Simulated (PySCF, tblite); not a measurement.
# C₄H₇B₂F₃Si: geometry, infrared bands and NMR shifts

Wanted: the infrared bands and NMR shifts of C₄H₇B₂F₃Si (`CC1=C[C@@H]1[Si@H](BF)B(F)F`), by calculation.

The runs use tblite 0.8.0 and PySCF 2.14.0, with density-fitted response routines of our own; the level of theory stands in each step. All values are computed, except where a source is named. Atoms count from 0, in the outputs and in this text.

## 1. Starting geometry

17 atoms, charge 0, multiplicity 1; geometry from: force field or distance geometry start.

Bonds of the start (Å): C0–C1 1.48, C1–C2 1.46, C2–C3 1.40, C3–Si4 1.88, Si4–B5 1.94, B5–F6 1.44, Si4–B7 1.94, B7–F8 1.45, B7–F9 1.45, C3–C1 1.40, C0–H10 1.11, C0–H11 1.10, C0–H12 1.11, C2–H13 1.08, C3–H14 1.10, Si4–H15 1.48, B5–H16 1.19.

## 2. Relaxing the molecule with GFN2-xTB

Job settings and geometry (Å):

```
{"job": {"kind": "relax", "xc": "GFN2-xTB", "basis": "xTB"}, "charge": 0, "multiplicity": 1}
C     -2.453000     1.148200     0.119900
C     -1.565000     0.038900    -0.285400
C     -1.293000    -1.388400    -0.440900
C     -0.332500    -0.420200    -0.768300
Si     1.038400    -0.323300     0.511500
B      1.773400     1.470900     0.494000
F      0.931400     2.604000     0.795000
B      2.435200    -1.591500     0.055800
F      3.106800    -1.511100    -1.222100
F      2.775000    -2.644000     0.987100
H     -2.740300     1.038900     1.187900
H     -1.942900     2.115300    -0.026000
H     -3.383400     1.127100    -0.493400
H     -1.619700    -2.418600    -0.377900
H     -0.168700    -0.255300    -1.842100
H      0.513400    -0.623400     1.857400
H      2.918000     1.644400     0.236000
```

On the command line:

```sh
$ OMP_NUM_THREADS=1 python probes_run.py task.json out
```

This one command runs all jobs of the session in turn.

Output:

```text
step      E/eV     max force
  0    -828.74147    6.192
  1    -830.28449    2.225
  2    -830.55454    3.481
  3    -830.66599    2.197
  4    -830.75709    0.727
  5    -830.81724    0.558
  6    -830.86306    0.662
  7    -830.89802    0.527
  8    -830.92347    0.429
  9    -830.94603    0.619
 10    -830.96508    0.521
 11    -830.97551    0.256
 12    -830.98076    0.137
 13    -830.98448    0.162
 14    -830.98804    0.180
 15    -830.99109    0.136
 16    -830.99302    0.112
 17    -830.99453    0.110
 18    -830.99639    0.130
 19    -830.99847    0.151
 20    -831.00031    0.112
 21    -831.00173    0.091
 22    -831.00295    0.096
 23    -831.00410    0.097
 24    -831.00507    0.070
 25    -831.00570    0.054
 26    -831.00610    0.059
 27    -831.00641    0.051
 28    -831.00669    0.043
 29    -831.00697    0.052
 30    -831.00727    0.057
 31    -831.00756    0.050
 32    -831.00779    0.042
 33    -831.00799    0.032
 34    -831.00819    0.045
 35    -831.00838    0.047
 36    -831.00854    0.035
 37    -831.00865    0.031
 38    -831.00876    0.031
 39    -831.00889    0.038
 40    -831.00904    0.039
 41    -831.00917    0.031
 42    -831.00929    0.025
 43    -831.00940    0.029
 44    -831.00951    0.037
 45    -831.00961    0.029
 46    -831.00968    0.020
 47    -831.00976    0.025
 48    -831.00985    0.030
 49    -831.00995    0.036
 50    -831.01004    0.025
 51    -831.01011    0.019
 52    -831.01017    0.018
 53    -831.01024    0.029
 54    -831.01032    0.032
 55    -831.01042    0.025
 56    -831.01052    0.027
 57    -831.01063    0.025
 58    -831.01073    0.027
 59    -831.01085    0.028
 60    -831.01103    0.047
 61    -831.01129    0.066
 62    -831.01164    0.067
 63    -831.01203    0.046
 64    -831.01246    0.058
 65    -831.01297    0.064
 66    -831.01349    0.062
 67    -831.01372    0.094
 68    -831.01380    0.087
 69    -831.01429    0.047
 70    -831.01449    0.046
 71    -831.01503    0.080
 72    -831.01552    0.088
 73    -831.01640    0.096
 74    -831.01730    0.061
 75    -831.01661    0.309
 76    -831.01861    0.070
 77    -831.01910    0.065
 78    -831.01936    0.216
 79    -831.02020    0.055
 80    -831.02048    0.051
 81    -831.02153    0.163
 82    -831.02206    0.113
 83    -831.02263    0.066
 84    -831.02323    0.096
 85    -831.02379    0.063
 86    -831.02430    0.044
 87    -831.02479    0.051
 88    -831.02505    0.130
 89    -831.02547    0.069
 90    -831.02592    0.051
 91    -831.02671    0.045
 92    -831.02727    0.067
 93    -831.02855    0.162
 94    -831.02971    0.111
 95    -831.03054    0.247
 96    -831.03248    0.105
 97    -831.03444    0.072
 98    -831.03565    0.096
 99    -831.03654    0.090
100    -831.03725    0.079
101    -831.03784    0.122
102    -831.03844    0.097
103    -831.03853    0.242
104    -831.03964    0.100
105    -831.04029    0.080
106    -831.04139    0.099
107    -831.04174    0.054
108    -831.04210    0.053
109    -831.04252    0.049
110    -831.04294    0.043
111    -831.04335    0.060
112    -831.04368    0.074
113    -831.04390    0.058
114    -831.04414    0.059
115    -831.04442    0.042
116    -831.04490    0.048
117    -831.04518    0.037
118    -831.04538    0.040
119    -831.04569    0.055
120    -831.04616    0.067
121    -831.04687    0.078
122    -831.04783    0.095
123    -831.04909    0.090
124    -831.05048    0.152
125    -831.03810    0.643
126    -831.05230    0.109
127    -831.05320    0.090
128    -831.05436    0.175
129    -831.05575    0.045
130    -831.05622    0.036
131    -831.05677    0.060
132    -831.05698    0.032
133    -831.05716    0.028
134    -831.05729    0.030
135    -831.05749    0.037
136    -831.05770    0.038
137    -831.05799    0.050
138    -831.05839    0.050
139    -831.05896    0.061
140    -831.05961    0.071
141    -831.06023    0.052
142    -831.06070    0.054
143    -831.06118    0.055
144    -831.06171    0.073
145    -831.06243    0.064
146    -831.06315    0.057
147    -831.06339    0.030
148    -831.06362    0.037
149    -831.06384    0.037
150    -831.06404    0.063
151    -831.06438    0.046
152    -831.06480    0.039
153    -831.06517    0.038
154    -831.06537    0.041
155    -831.06559    0.035
156    -831.06583    0.025
157    -831.06600    0.032
158    -831.06617    0.029
159    -831.06627    0.023
160    -831.06636    0.019
161    -831.06641    0.019
162    -831.06647    0.018
163    -831.06650    0.017
164    -831.06654    0.021
165    -831.06656    0.017
166    -831.06659    0.015
167    -831.06660    0.012
168    -831.06662    0.012
169    -831.06665    0.014
170    -831.06668    0.017
171    -831.06672    0.020
172    -831.06678    0.019
173    -831.06684    0.017
174    -831.06688    0.015
175    -831.06691    0.013
176    -831.06693    0.010
177    -831.06694    0.006
```

The steps of the relaxation: (not every step is listed)

| step | energy from step 0 (eV) | largest force (eV/Å) |
| --- | --- | --- |
| 0 | 0.0000 | 6.1923 |
| 1 | -1.5430 | 2.2245 |
| 2 | -1.8131 | 3.4805 |
| 3 | -1.9245 | 2.1967 |
| 4 | -2.0156 | 0.7265 |
| 5 | -2.0758 | 0.5575 |
| 6 | -2.1216 | 0.6615 |
| 7 | -2.1565 | 0.5270 |
| 8 | -2.1820 | 0.4292 |
| 24 | -2.2636 | 0.0705 |
| 40 | -2.2676 | 0.0390 |
| 56 | -2.2690 | 0.0273 |
| 72 | -2.2740 | 0.0882 |
| 88 | -2.2836 | 0.1296 |
| 104 | -2.2982 | 0.1005 |
| 120 | -2.3047 | 0.0673 |
| 136 | -2.3162 | 0.0377 |
| 152 | -2.3233 | 0.0385 |
| 168 | -2.3251 | 0.0123 |
| 172 | -2.3253 | 0.0192 |
| 173 | -2.3254 | 0.0171 |
| 174 | -2.3254 | 0.0145 |
| 175 | -2.3254 | 0.0126 |
| 176 | -2.3255 | 0.0102 |
| 177 | -2.3255 | 0.0065 |

Distances of close pairs at the start and the end, largest changes first:

```
  bond  before (Å)  after (Å)  change (Å)
 C1–C2       1.461      1.296      -0.165
 B5–F6       1.443      1.318      -0.126
 B7–F9       1.446      1.321      -0.124
 B7–F8       1.446      1.325      -0.121
 C2–C3       1.403      1.515      +0.113
 C1–C3       1.401      1.512      +0.111
Si4–B7       1.941      1.989      +0.048
Si4–B5       1.939      1.984      +0.045
```

The final coordinates are the input of the step that follows.

## 3. Vibrational analysis with GFN2-xTB

Job settings and geometry (Å):

```
{"job": {"kind": "ir", "xc": "GFN2-xTB", "basis": "xTB"}, "charge": 0, "multiplicity": 1}
C     -2.527923     1.167528    -0.138885
C     -1.718764    -0.027965    -0.373294
C     -1.544638    -1.308284    -0.473708
C     -0.303341    -0.463612    -0.678138
Si     1.088741    -0.358971     0.624376
B      1.778925     1.498501     0.730674
F      2.175933     1.989432     1.887116
B      2.538387    -1.614821     0.097840
F      3.114651    -1.592811    -1.094599
F      3.084458    -2.523987     0.886065
H     -2.157428     1.689032     0.744357
H     -2.444425     1.846982    -0.987451
H     -3.573980     0.905901     0.010478
H     -1.908653    -2.304350    -0.455645
H      0.031106    -0.336523    -1.710456
H      0.462817    -0.805653     1.889155
H      1.897134     2.251631    -0.169425
```

Output:

```text
mode    cm-1     km/mol
  1       5.2      0.08
  2      19.1      0.32
  3      23.5      0.25
  4      52.4      0.23
  5      83.7      2.42
  6      88.3      1.29
  7     110.6      0.13
  8     141.8      0.44
  9     212.9      0.49
 10     261.5      1.50
 11     274.8      5.51
 12     307.7      2.85
 13     361.0     20.99
 14     388.4     19.15
 15     423.2     17.99
 16     565.9      9.96
 17     599.1     49.96
 18     629.0     28.26
 19     646.6     17.05
 20     652.6    146.66
 21     678.0     35.97
 22     702.7     10.21
 23     723.4      9.79
 24     914.6      1.68
 25     990.7      3.64
 26    1013.3      8.26
 27    1034.6      8.91
 28    1064.7     49.37
 29    1073.5     12.90
 30    1186.5     12.48
 31    1194.6    363.01
 32    1212.3    320.54
 33    1251.8    303.21
 34    1269.7     13.78
 35    1385.7      7.99
 36    1456.0      7.03
 37    1462.8      4.76
 38    1901.8     23.46
 39    2140.0    356.55
 40    2565.3    118.74
 41    2903.1     68.62
 42    2991.9     17.56
 43    3005.1     15.06
 44    3023.4     25.63
 45    3243.7      6.46
```

The strongest bands and the atoms that carry them (share of the mass-weighted mode):

```csv
cm⁻¹,km/mol,atoms
599,50.0,"H15 33 %, H16 20 %, Si4 18 %, B5 18 %"
653,146.7,"H15 61 %, Si4 23 %"
1195,363.0,"B7 66 %, F8 27 %"
1212,320.5,"B7 67 %, F9 25 %"
1252,303.2,"B5 54 %, F6 22 %, H14 11 %"
2140,356.6,H15 97 %
2565,118.7,H16 92 %
2903,68.6,H14 93 %
```

## 4. Shielding tensors: PBE0/pcSseg-1

The job, as its differences from that of step 3:

```diff
@@ -1,2 +1,2 @@
-{"job": {"kind": "ir", "xc": "GFN2-xTB", "basis": "xTB"}, "charge": 0, "multiplicity": 1}
+{"job": {"kind": "nmr", "xc": "PBE0", "basis": "pcSseg-1"}, "charge": 0, "multiplicity": 1}
 C     -2.527923     1.167528    -0.138885
```

With the program's defaults for keys left out, this is: GIAO PBE0/pcSseg-1 NMR shielding, non-relativistic, gas phase.

Output:

```text
coarse grid: 15744 points
cycle   1  E = -794.5220132400  dE =  1.252e+00  |g| = 7.741e-01  |ddm| = 3.849e+00
cycle   2  E = -794.4127360742  dE =  1.093e-01  |g| = 1.162e+00  |ddm| = 1.269e+00
cycle   3  E = -794.6269538924  dE = -2.142e-01  |g| = 6.942e-02  |ddm| = 7.963e-01
cycle   4  E = -794.6277014281  dE = -7.475e-04  |g| = 3.964e-02  |ddm| = 8.622e-02
cycle   5  E = -794.6279829245  dE = -2.815e-04  |g| = 9.613e-03  |ddm| = 3.846e-02
cycle   6  E = -794.6280000142  dE = -1.709e-05  |g| = 2.581e-03  |ddm| = 9.890e-03
cycle   7  E = -794.6280013157  dE = -1.302e-06  |g| = 6.365e-04  |ddm| = 2.638e-03
final grid: 151592 points
cycle   8  E = -794.6994056914  dE = -8.080e-05  |g| = 6.522e-03  |ddm| = 3.177e-02
cycle   9  E = -794.6994042071  dE =  1.484e-06  |g| = 7.007e-03  |ddm| = 1.315e-02
cycle  10  E = -794.6994155953  dE = -1.139e-05  |g| = 8.507e-04  |ddm| = 7.284e-03
cycle  11  E = -794.6994157519  dE = -1.566e-07  |g| = 2.550e-04  |ddm| = 9.563e-04
cycle  12  E = -794.6994157631  dE = -1.117e-08  |g| = 8.176e-05  |ddm| = 2.323e-04
cycle  13  E = -794.6994157644  dE = -1.336e-09  |g| = 3.024e-05  |ddm| = 1.118e-04
cycle  14  E = -794.6994157646  dE = -1.812e-10  |g| = 9.403e-06  |ddm| = 3.022e-05
converged SCF energy = -794.6994157646

GIAO shielding tensors (ppm)
atom      isotropic    diamagn.    paramagn.     s11        s22        s33       span
  0 C      172.112     247.977     -75.866    156.307    173.767    186.261     29.954
  1 C       57.294     264.169    -206.875    -90.359     90.502    171.739    262.097
  2 C       75.333     256.368    -181.034    -63.659    115.678    173.981    237.640
  3 C      181.488     245.732     -64.244    145.083    146.750    252.631    107.548
  4 Si     428.467     883.036    -454.568    358.254    443.233    483.916    125.661
  5 B       24.577     192.551    -167.974    -68.562     55.317     86.975    155.538
  6 F       99.274     463.644    -364.370   -179.781    -67.448    545.052    724.832
  7 B       68.925     195.571    -126.646     37.601     82.671     86.502     48.901
  8 F      192.265     468.538    -276.273    -22.897    257.570    342.122    365.019
  9 F      187.789     465.588    -277.799    -27.868    259.507    331.729    359.597
 10 H       29.611      30.521      -0.910     25.170     28.260     35.404     10.233
 11 H       29.415      28.727       0.688     25.328     27.079     35.839     10.511
 12 H       29.101      26.065       3.035     24.377     27.379     35.547     11.170
 13 H       24.926      34.945     -10.019     21.515     25.217     28.046      6.531
 14 H       30.841      31.929      -1.088     23.683     28.124     40.716     17.032
 15 H       28.944      30.734      -1.790     26.249     27.064     33.519      7.270
 16 H       24.970      29.879      -4.909     21.212     25.051     28.646      7.433
```

Run time: 73 s. Hardware: 1 thread of Arm Neoverse N1, shared host; peak memory 0.94 GiB.

The references, computed at this level on geometries of the same kind, shield at (ppm): 1H TMS 31.72, 13C TMS 186.9, 29Si TMS 349.2, 19F CFCl3 170.9, 11B BF3·OEt2 100.1. Their shielding less the atom's gives the shift. The references are single molecules in the gas phase, so shifts against H2O, NH3, PH3, H3PO4 or CFCl3 are not on the usual liquid scales and can be off by tens of ppm. Atoms listed in one row are averaged.

```
        atoms                               environment  σ (ppm)  δ (ppm)  δ scaled to CDCl3
           C1           fully substituted alkene carbon     57.3    129.6              124.6
           C2                                 alkene CH     75.3    111.6              107.0
           C0                     allylic methyl carbon    172.1     14.8               12.5
           C3                three-membered-ring carbon    181.5      5.4                3.4
          H13                  hydrogen on an alkene CH    24.93     6.79               6.51
          H16       hydrogen on a boron bonded to F, Si    24.97     6.75                  –
          H15    hydrogen on a silicon bonded to C, 2 B    28.94     2.77                  –
H10, H11, H12      hydrogen on an allylic methyl carbon    29.38     2.34               2.31
          H14  hydrogen on a three-membered-ring carbon    30.84     0.88               0.93
          Si4               silicon bonded to C, 2 B, H    428.5    -79.3                  –
           B5                  boron bonded to F, Si, H     24.6     75.5                  –
           B7                   boron bonded to 2 F, Si     68.9     31.1                  –
           F6                      fluorine bonded to B     99.3     71.7                  –
       F8, F9                      fluorine bonded to B    190.0    -19.1                  –
```

The scaled column applies a straight-line fit of computed shieldings to shifts measured in CDCl3, and one for carbons that bear F (root-mean-square error 0.16 ppm for H, 1.9 ppm for C).

Charges from the same density, by scheme (e):

```
 atoms  Mulliken    IAO  Hirshfeld  ESP fit
    C0     -0.18  -0.44      -0.10    -0.70
    C1     -0.09   0.04       0.02     0.26
    C2     -0.14  -0.17      -0.06    -0.38
    C3     -0.44  -0.38      -0.14     0.04
   Si4      0.26   0.48       0.19    -0.31
    B5      0.32   0.18       0.16     0.52
    F6     -0.27  -0.28      -0.12    -0.25
    B7      0.55   0.50       0.22     0.73
F8, F9     -0.28  -0.31      -0.14    -0.31
```

Mayer bond orders: C0–C1 1.11, C1–C2 1.69, C2–C3 0.92, C3–Si4 0.85, Si4–B5 0.96, B5–F6 1.14, Si4–B7 0.95, B7–F8 1.09, B7–F9 1.10, C3–C1 0.89.

Ring of atoms C1, C2, C3: NICS(0) -30.1, NICS(1) -6.5, NICS(1)zz -14.0 ppm (means of both faces).

In rings of three or four atoms NICS is ruled by the nearby σ bonds, so it says little on aromaticity.

## 5. What came out

| quantity | value |
| --- | --- |
| strongest single infrared mode (GFN2-xTB) | 1195 cm⁻¹, 363 km/mol |
| zero-point energy (GFN2-xTB) | 66.1 kcal/mol |
| 13C shifts against TMS (PBE0/pcSseg-1) | 129.6, 111.6, 14.8, 5.4 ppm |
| 1H shifts against TMS (PBE0/pcSseg-1, means over atoms taken as alike) | 6.79, 6.75, 2.77, 2.34, 0.88 ppm |
| 29Si shifts against TMS (PBE0/pcSseg-1) | -79.3 ppm |
| 11B shifts against BF3·OEt2 (PBE0/pcSseg-1) | 75.5, 31.1 ppm |
| 19F shifts against CFCl3 (PBE0/pcSseg-1, means over atoms taken as alike) | 71.7, -19.1 ppm |

**Reading.** Over 177 steps the energy fell by 2.325 eV; of the close pairs, C1–C2 changed most, 1.461 to 1.296 Å. No mode is imaginary among the 45: a minimum at this level. The strongest single mode, at 1195 cm⁻¹, moves mainly B7. Unscaled tight-binding wavenumbers are off by several per cent, some by more. Its intensities can rank the bands wrongly. H13 (hydrogen on an alkene CH) lies farthest downfield among hydrogen, at 6.79 ppm; attached to an sp2 carbon and in the plane of the double bond. At PBE0/pcSseg-1: The widest tensor belongs to F6: span 725 ppm, with a paramagnetic part of -364 ppm.
